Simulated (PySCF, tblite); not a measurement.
**C4H10AlNS: geometry, infrared bands and NMR shifts**

Wanted: the infrared bands and NMR shifts of C4H10AlNS (`C=C[N](C)[AlH][S]C`), by calculation.

Programs: tblite 0.8.0 and PySCF 2.14.0, with density-fitted response routines of our own. Each step states its level of theory. These are calculated values for one molecule in the gas phase, unless marked as measured. Atoms count from 0, in the outputs and in this text.

### 1 Starting geometry

17 atoms, charge 0, multiplicity 1; geometry from: force field or distance geometry start.

Bonds of the start (Å): C0–C1 1.33, C1–N2 1.41, N2–C3 1.48, N2–Al4 1.91, Al4–S5 2.28, S5–C6 1.80, C0–H7 1.09, C0–H8 1.08, C1–H9 1.09, C3–H10 1.12, C3–H11 1.10, C3–H12 1.10, Al4–H13 1.62, C6–H14 1.11, C6–H15 1.10, C6–H16 1.12.

### 2 Geometry optimisation with GFN2-xTB

What the job is given:

```
{"job": {"kind": "relax", "xc": "GFN2-xTB", "basis": "xTB"}, "charge": 0, "multiplicity": 1}
C     -1.091400     1.782900     1.131200
C     -1.721600     0.903500     0.356400
N     -1.087700    -0.314900     0.032200
C     -1.370100    -0.870300    -1.306000
Al     0.083100    -1.272900     1.200700
S      2.346200    -1.043300     1.034600
C      2.848600     0.130900    -0.233600
H     -1.588200     2.721200     1.387200
H     -0.101000     1.624200     1.531500
H     -2.732900     1.117000    -0.004300
H     -1.927800    -1.830200    -1.163600
H     -1.923600    -0.142500    -1.914800
H     -0.368900    -1.076700    -1.723900
H     -0.367500    -2.811300     1.404900
H      2.065500     0.324800    -0.989900
H      3.736500    -0.294200    -0.728300
H      3.193900     1.063900     0.274700
```

Run with:

```console
> OMP_NUM_THREADS=1 python probes_run.py task.json out
```

This one command runs all jobs of the session in turn.

What it wrote:

```text
step      E/eV     max force
  0    -568.35423    1.841
  1    -568.51891    1.541
  2    -568.68042    0.932
  3    -568.74618    0.889
  4    -568.79413    0.528
  5    -568.81549    0.341
  6    -568.83007    0.335
  7    -568.84403    0.295
  8    -568.85184    0.239
  9    -568.85886    0.196
 10    -568.86565    0.224
 11    -568.87218    0.236
 12    -568.87944    0.231
 13    -568.88982    0.274
 14    -568.90468    0.328
 15    -568.92145    0.344
 16    -568.93519    0.392
 17    -568.94492    0.325
 18    -568.95130    0.184
 19    -568.95670    0.175
 20    -568.96060    0.154
 21    -568.96366    0.122
 22    -568.96655    0.150
 23    -568.96919    0.141
 24    -568.97140    0.153
 25    -568.97370    0.154
 26    -568.97723    0.170
 27    -568.98310    0.259
 28    -568.99100    0.284
 29    -568.99876    0.207
 30    -569.00624    0.271
 31    -569.01628    0.367
 32    -569.03220    0.463
 33    -569.05296    0.518
 34    -569.07040    0.424
 35    -569.08110    0.222
 36    -569.07457    0.379
 37    -569.08767    0.145
 38    -569.09017    0.146
 39    -569.09587    0.123
 40    -569.09841    0.107
 41    -569.10093    0.128
 42    -569.10422    0.145
 43    -569.10946    0.145
 44    -569.11489    0.163
 45    -569.11885    0.129
 46    -569.12121    0.121
 47    -569.12271    0.098
 48    -569.12435    0.106
 49    -569.12761    0.132
 50    -569.13046    0.135
 51    -569.13275    0.114
 52    -569.13451    0.102
 53    -569.13648    0.096
 54    -569.13887    0.133
 55    -569.14102    0.108
 56    -569.14243    0.091
 57    -569.14347    0.114
 58    -569.14473    0.092
 59    -569.14657    0.116
 60    -569.14824    0.088
 61    -569.14922    0.087
 62    -569.15030    0.075
 63    -569.15153    0.109
 64    -569.15308    0.121
 65    -569.15459    0.077
 66    -569.15599    0.096
 67    -569.15748    0.101
 68    -569.15932    0.155
 69    -569.16150    0.161
 70    -569.16367    0.112
 71    -569.16500    0.080
 72    -569.16608    0.095
 73    -569.16701    0.078
 74    -569.16815    0.055
 75    -569.16857    0.054
 76    -569.16901    0.049
 77    -569.16936    0.046
 78    -569.16973    0.052
 79    -569.17009    0.057
 80    -569.17041    0.051
 81    -569.17066    0.041
 82    -569.17090    0.039
 83    -569.17115    0.031
 84    -569.17140    0.034
 85    -569.17164    0.035
 86    -569.17192    0.040
 87    -569.17224    0.043
 88    -569.17260    0.044
 89    -569.17294    0.045
 90    -569.17325    0.042
 91    -569.17356    0.042
 92    -569.17388    0.046
 93    -569.17423    0.047
 94    -569.17463    0.049
 95    -569.17507    0.060
 96    -569.17550    0.050
 97    -569.17596    0.048
 98    -569.17642    0.037
 99    -569.17685    0.050
100    -569.17731    0.060
101    -569.17796    0.063
102    -569.17861    0.060
103    -569.17911    0.045
104    -569.17941    0.037
105    -569.17960    0.057
106    -569.17976    0.035
107    -569.17992    0.039
108    -569.18005    0.029
109    -569.18015    0.028
110    -569.18023    0.020
111    -569.18030    0.020
112    -569.18036    0.019
113    -569.18040    0.013
114    -569.18042    0.011
115    -569.18043    0.011
116    -569.18044    0.009
```

The steps of the relaxation: (not every step is listed)

```tsv
step	energy from step 0 (eV)	largest force (eV/Å)
0	0.0000	1.8413
1	-0.1647	1.5410
2	-0.3262	0.9319
3	-0.3919	0.8893
4	-0.4399	0.5282
5	-0.4613	0.3407
6	-0.4758	0.3350
7	-0.4898	0.2946
8	-0.4976	0.2391
18	-0.5971	0.1845
28	-0.6368	0.2837
38	-0.7359	0.1460
48	-0.7701	0.1062
58	-0.7905	0.0924
68	-0.8051	0.1555
78	-0.8155	0.0519
88	-0.8184	0.0437
98	-0.8222	0.0372
108	-0.8258	0.0295
111	-0.8261	0.0200
112	-0.8261	0.0188
113	-0.8262	0.0128
114	-0.8262	0.0110
115	-0.8262	0.0112
116	-0.8262	0.0090
```

Distances of close pairs at the start and the end, largest changes first:

```tsv
bond	before (Å)	after (Å)	change (Å)
Al4–H13	1.616	1.525	-0.091
N2–Al4	1.912	1.827	-0.085
Al4–S5	2.281	2.203	-0.078
S5–C6	1.800	1.843	+0.043
C6–H16	1.117	1.085	-0.032
C1–N2	1.411	1.379	-0.032
C3–H10	1.119	1.094	-0.025
N2–C3	1.476	1.454	-0.022
```

The next job starts from the end point, and lists it.

### 3 Harmonic vibrations with GFN2-xTB

What the job is given:

```
{"job": {"kind": "ir", "xc": "GFN2-xTB", "basis": "xTB"}, "charge": 0, "multiplicity": 1}
C     -0.959981     1.376670     1.321359
C     -1.366749     0.770383     0.207379
N     -0.869427    -0.450167    -0.198984
C     -1.372154    -0.955553    -1.466145
Al     0.199387    -1.110494     1.127188
S      2.394805    -1.006677     0.981933
C      2.601951     0.345006    -0.253063
H     -1.338037     2.323362     1.653075
H     -0.209198     0.888147     1.953567
H     -2.107676     1.232441    -0.437062
H     -2.455796    -1.101728    -1.433082
H     -1.139756    -0.268838    -2.286676
H     -0.898856    -1.915421    -1.670606
H     -0.444151    -1.914395     2.251565
H      1.634042     0.672670    -0.629516
H      3.209722    -0.042309    -1.064281
H      3.114876     1.168931     0.232362
```

What it wrote:

```text
mode    cm-1     km/mol
  1      22.8      0.49
  2      38.0      3.02
  3      78.0      1.12
  4      89.0      0.97
  5      97.6      0.84
  6     128.9     10.21
  7     151.8      0.82
  8     186.6      2.61
  9     247.5      7.69
 10     287.3     20.01
 11     383.9    107.14
 12     441.7     25.03
 13     492.0     11.26
 14     553.6    173.77
 15     606.2      7.54
 16     642.3    251.35
 17     694.5      3.96
 18     721.3     38.89
 19     907.4     42.07
 20     934.6      1.06
 21     943.0      1.37
 22     950.8      8.78
 23    1046.0     14.70
 24    1107.3      0.18
 25    1181.7     42.79
 26    1240.7    102.00
 27    1269.4     13.88
 28    1310.5      1.85
 29    1360.9     28.60
 30    1414.8      0.18
 31    1434.7      3.95
 32    1453.6      4.23
 33    1482.4      2.87
 34    1492.9      7.79
 35    1656.4    150.72
 36    1876.0    297.74
 37    2851.4    207.20
 38    2926.9     44.04
 39    2948.1     58.54
 40    2984.4      1.29
 41    3004.5      9.95
 42    3015.9     69.89
 43    3042.9      3.47
 44    3045.5      3.85
 45    3161.3     22.05
```

Which atoms move in the most intense modes:

```tsv
cm⁻¹	km/mol	atoms
384	107.1	H13 65 %, Al4 20 %
554	173.8	H13 51 %, C3 15 %
642	251.3	Al4 43 %, C3 16 %, H13 14 %
1241	102.0	N2 39 %, C1 24 %, H8 10 %
1656	150.7	C1 53 %, C0 37 %
1876	297.7	H13 96 %
2851	207.2	H8 93 %
3016	69.9	H9 88 %
```

### 4 Shielding tensors: PBE0/pcSseg-1

Same as in step 3 but for these lines:

```diff
@@ -1,2 +1,2 @@
-{"job": {"kind": "ir", "xc": "GFN2-xTB", "basis": "xTB"}, "charge": 0, "multiplicity": 1}
+{"job": {"kind": "nmr", "xc": "PBE0", "basis": "pcSseg-1"}, "charge": 0, "multiplicity": 1}
 C     -0.959981     1.376670     1.321359
```

With the program's defaults for keys left out, this is: GIAO PBE0/pcSseg-1 NMR shielding, non-relativistic, gas phase.

What it wrote:

```text
coarse grid: 14856 points
cycle   1  E = -853.1806914779  dE =  6.017e-01  |g| = 4.370e-01  |ddm| = 3.665e+00
cycle   2  E = -853.1777881121  dE =  2.903e-03  |g| = 4.704e-01  |ddm| = 9.077e-01
cycle   3  E = -853.2330244078  dE = -5.524e-02  |g| = 5.180e-02  |ddm| = 4.752e-01
cycle   4  E = -853.2334689604  dE = -4.446e-04  |g| = 2.610e-02  |ddm| = 5.821e-02
cycle   5  E = -853.2336018340  dE = -1.329e-04  |g| = 8.176e-03  |ddm| = 2.417e-02
cycle   6  E = -853.2336151330  dE = -1.330e-05  |g| = 3.484e-03  |ddm| = 9.696e-03
cycle   7  E = -853.2336181893  dE = -3.056e-06  |g| = 6.590e-04  |ddm| = 3.371e-03
final grid: 133184 points
cycle   8  E = -853.2751480179  dE = -2.496e-05  |g| = 9.301e-03  |ddm| = 2.571e-02
cycle   9  E = -853.2751333968  dE =  1.462e-05  |g| = 1.197e-02  |ddm| = 1.846e-02
cycle  10  E = -853.2751691578  dE = -3.576e-05  |g| = 1.772e-03  |ddm| = 1.153e-02
cycle  11  E = -853.2751698912  dE = -7.334e-07  |g| = 2.768e-04  |ddm| = 1.543e-03
cycle  12  E = -853.2751699096  dE = -1.838e-08  |g| = 1.056e-04  |ddm| = 3.715e-04
cycle  13  E = -853.2751699125  dE = -2.838e-09  |g| = 2.117e-05  |ddm| = 1.062e-04
cycle  14  E = -853.2751699126  dE = -1.144e-10  |g| = 4.972e-06  |ddm| = 2.815e-05
converged SCF energy = -853.2751699126

GIAO shielding tensors (ppm)
atom      isotropic    diamagn.    paramagn.     s11        s22        s33       span
  0 C      107.319     261.033    -153.714     24.750    132.871    164.337    139.587
  1 C       27.874     252.404    -224.530    -74.814     36.503    121.934    196.748
  2 N      182.605     329.674    -147.069    114.065    196.656    237.092    123.027
  3 C      149.710     242.585     -92.875    129.381    133.485    186.263     56.882
  4 Al     359.937     797.996    -438.059    300.678    369.449    409.685    109.007
  5 S      627.076    1058.791    -431.715    500.798    661.494    718.936    218.138
  6 C      174.848     251.834     -76.986    163.354    169.952    191.239     27.885
  7 H       27.737      30.602      -2.865     24.924     26.208     32.079      7.155
  8 H       28.264      34.344      -6.080     24.577     27.956     32.259      7.682
  9 H       25.112      31.220      -6.108     23.327     24.723     27.287      3.960
 10 H       28.692      27.977       0.715     23.895     26.606     35.574     11.680
 11 H       28.743      29.667      -0.923     24.154     27.084     34.991     10.837
 12 H       29.035      29.377      -0.342     24.498     27.778     34.830     10.332
 13 H       26.875      29.359      -2.485     23.266     24.302     33.057      9.792
 14 H       29.221      34.132      -4.911     22.388     29.894     35.382     12.994
 15 H       29.494      30.318      -0.824     23.780     26.806     37.896     14.116
 16 H       29.444      30.411      -0.967     23.935     26.625     37.772     13.838
```

Wall time 15 s (1 thread of AMD EPYC 9R45, shared host); peak memory 0.83 GiB.

The references, computed at this level on geometries of the same kind, shield at (ppm): ¹H TMS 31.72, ¹³C TMS 186.9, ¹⁵N NH3 267.7, ³³S CS2 504, ²⁷Al AlH4- 490.0. Their shielding less the atom's gives the shift. The references are single molecules in the gas phase, so shifts against H2O, NH3, PH3, H3PO4 or CFCl3 are not on the usual liquid scales and can be off by tens of ppm. Shifts against hydride references such as AlH4− lie on their own scale. Atoms listed in one row are averaged.

```tsv
atoms	environment	σ (ppm)	δ (ppm)
C1	alkene carbon bearing nitrogen	27.9	159.1
C0	β carbon of an enol-ether or enamine type C=C	107.3	79.6
C3	methyl carbon bonded to N	149.7	37.2
C6	methyl carbon bonded to S	174.8	12.1
H9	hydrogen on an alkene carbon bearing nitrogen	25.11	6.60
H13	hydrogen on an aluminium bonded to N, S	26.87	4.84
H7	hydrogen on a β carbon of an enol-ether or enamine type C=C	27.74	3.98
H8	hydrogen on a β carbon of an enol-ether or enamine type C=C	28.26	3.45
H10, H11, H12	hydrogen on a methyl carbon bonded to N	28.82	2.89
H14, H15, H16	hydrogen on a methyl carbon bonded to S	29.39	2.33
N2	enamine nitrogen	182.6	85.1
Al4	aluminium bonded to N, S, H	359.9	130.0
S5	sulfur bonded to C, Al	627	-123
```

Charges from the same density, by scheme (e):

```tsv
atoms	Mulliken	IAO	Hirshfeld	ESP fit
C0	-0.34	-0.44	-0.16	-0.68
C1	0.11	-0.01	0.00	-0.08
N2	-0.83	-0.51	-0.21	-0.10
C3	-0.05	-0.29	-0.07	-0.48
Al4	0.94	0.83	0.47	0.71
S5	-0.38	-0.23	-0.16	-0.41
C6	-0.40	-0.48	-0.12	-0.15
```

Mayer bond orders: C0–C1 1.82, C1–N2 1.08, N2–C3 0.95, N2–Al4 0.75, Al4–S5 1.01, S5–C6 0.99.

### 5 What came out

```
                                                              quantity                                   value
                             strongest single infrared mode (GFN2-xTB)                   1876 cm⁻¹, 298 km/mol
                                          zero-point energy (GFN2-xTB)                           79.9 kcal/mol
                                ¹³C shifts against TMS (PBE0/pcSseg-1)             159.1, 79.6, 37.2, 12.1 ppm
¹H shifts against TMS (PBE0/pcSseg-1, means over atoms taken as alike)  6.60, 4.84, 3.98, 3.45, 2.89, 2.33 ppm
                                ¹⁵N shifts against NH3 (PBE0/pcSseg-1)                                85.1 ppm
                             ²⁷Al shifts against AlH4- (PBE0/pcSseg-1)                               130.0 ppm
                                ³³S shifts against CS2 (PBE0/pcSseg-1)                                -123 ppm
```

In words: Relaxing lowered the energy by 0.826 eV in 116 steps; the close pair that moved most is Al4–H13, from 1.616 to 1.525 Å. All 45 modes are real, so the xTB geometry is a minimum. The strongest single mode, at 1876 cm⁻¹, moves mainly H13. GFN2-xTB is a fitted tight-binding method: band positions and strengths are rough. Its intensities can rank the bands wrongly. C1 (alkene carbon bearing nitrogen) lies farthest downfield among carbon, at 159.1 ppm; an sp2 carbon further deshielded by the attached heteroatom. H9 (hydrogen on an alkene carbon bearing nitrogen) lies farthest downfield among hydrogen, at 6.60 ppm; olefinic region. At PBE0/pcSseg-1: Shielding is most anisotropic at S5 (span 218 ppm, paramagnetic term -432 ppm).
